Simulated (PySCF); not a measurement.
**CH3BClFO (methoxychlorofluoroborane): MP2/cc-pVDZ (max memory mb 40)**

What is the vertical singlet–triplet gap of CH3BClFO (methoxychlorofluoroborane) at MP2/cc-pVDZ (max memory mb 40)? The job is set up through a Python script.

Program for the calculation: PySCF 2.14.0.

**1. The system as given**

CH3BClFO: 8 atoms, total charge 0, spin state singlet. SMILES: `COB(F)Cl`. Geometry: relaxed at PBE0-D4/def2-TZVP. This is one conformer, not always the lowest.

Bond lengths: C1–O2 1.414 Å, O2–B3 1.333 Å, B3–F4 1.320 Å, B3–Cl5 1.765 Å, C1–H6 1.091 Å, C1–H7 1.090 Å, C1–H8 1.091 Å. Angles: C1–O2–B3 126.0°, O2–B3–F4 118.3°, O2–B3–Cl5 124.1°, F4–B3–Cl5 117.7°, O2–C1–H6 108.6°, O2–C1–H7 108.2°, O2–C1–H8 111.7°, H6–C1–H7 109.1°, H6–C1–H8 109.5°, H7–C1–H8 109.7°.

**2. The energy at MP2/cc-pVDZ (max memory mb 40)**

File input.py:

```python
from pyscf import gto, mp

mol = gto.M(
    atom='''
C      1.250999    -0.784992     1.520474
O     -0.231114    -1.236826    -0.656680
B     -1.478522     0.500588    -1.986858
F     -2.771472    -0.245475    -3.985054
Cl    -1.515182     3.752240    -1.244385
H      3.213668    -1.244952     1.088482
H      0.583736    -2.027298     3.022995
H      1.121930     1.178622     2.135391
''',
    spin=0,
    max_memory=40,
    basis='cc-pvdz',
    verbose=3,
    unit='bohr',
)

myscf = mol.RHF()
myscf.max_cycle = 60
myscf.direct_scf_tol = 1e-10
myscf.conv_tol = 1e-08
myscf.kernel()

pt = mp.MP2(myscf, frozen=9).run()
energy = pt.e_tot
print('Final energy', energy)
```

Started as:

```
$ OMP_NUM_THREADS=1 python input.py
```

Log:

```text
converged SCF energy = -698.269870290506

E(RMP2) = -698.99486042261  E_corr = -0.72499013210396
E(SCS-RMP2) = -698.974187198771  E_corr = -0.704316908264553
Final energy -698.9948604226103
```

It took 9.6 s on 1 thread of Arm Neoverse V2, shared host; peak memory 0.18 GiB.

**3. The triplet, same level**

File input.py:

```python
from pyscf import gto, scf, mp

mol = gto.Mole()
mol.atom = [
    ('C', (0.662000, -0.415400, 0.804600)),
    ('O', (-0.122300, -0.654500, -0.347500)),
    ('B', (-0.782400, 0.264900, -1.051400)),
    ('F', (-1.466600, -0.129900, -2.108800)),
    ('Cl', (-0.801800, 1.985600, -0.658500)),
    ('H', (1.700600, -0.658800, 0.576000)),
    ('H', (0.308900, -1.072800, 1.599700)),
    ('H', (0.593700, 0.623700, 1.130000)),
]
mol.basis = 'cc-pvdz'
mol.spin = 2
mol.charge = 0
mol.verbose = 3
mol.max_memory = 40
mol.build()

calc0 = scf.UHF(mol)
calc0.conv_tol = 1e-08
calc0.direct_scf_tol = 1e-08
calc0.max_cycle = 60
calc0.kernel()

pt = mp.MP2(calc0, frozen=9).run()
e_final = pt.e_tot
print('Final energy', e_final)
```

Started as:

```
$ OMP_NUM_THREADS=1 python input.py
```

Log:

```text
WARN: HOMO 0.114837814080753 >= LUMO -0.379601051695709

WARN: HOMO -0.0910991443642093 >= LUMO -0.240621806357763

WARN: HOMO -0.119716648159835 >= LUMO -0.181028635748751

converged SCF energy = -697.978874885846  <S^2> = 2.0196929  2S+1 = 3.0131
E(UMP2) = -698.660121755418  E_corr = -0.681246869572004
E(SCS-UMP2) = -698.640765243998  E_corr = -0.661890358152425
Final energy -698.6601217554179
```

It took 14 s on 1 thread of Arm Neoverse V2, shared host; peak memory 0.19 GiB.

**4. Summary of results**

Level: MP2/cc-pVDZ (max memory mb 40), 9 core orbitals frozen.

| quantity | value |
| --- | --- |
| singlet: total energy | -698.99486 Eh |
| singlet: dipole moment (Hartree–Fock density) | 2.66 D |
| singlet: HOMO energy (Hartree–Fock orbitals) | -12.86 eV |
| singlet: LUMO energy (Hartree–Fock orbitals) | 4.75 eV |
| singlet: HOMO–LUMO gap (Hartree–Fock orbitals) | 17.61 eV |
| singlet: correlation energy (9 core orbitals frozen) | -725.0 mEh |
| triplet: total energy | -698.66012 Eh |
| triplet: dipole moment (Hartree–Fock density) | 7.47 D |
| triplet: HOMO energy (Hartree–Fock orbitals) (highest over α and β) | -4.36 eV |
| triplet: LUMO energy (Hartree–Fock orbitals) (lowest over α and β) | -1.48 eV |
| triplet: correlation energy (9 core orbitals frozen) | -681.2 mEh |
| triplet: ⟨S²⟩ of the reference determinant | 2.020 |
| vertical energy of the triplet above the singlet | 9.109 eV |

At this shape the triplet lies 9.11 eV (210 kcal/mol) above the singlet. Mulliken charges (triplet) of the mean-field density run from -0.26 on Cl5 to +0.13 on C1; they depend strongly on the basis.
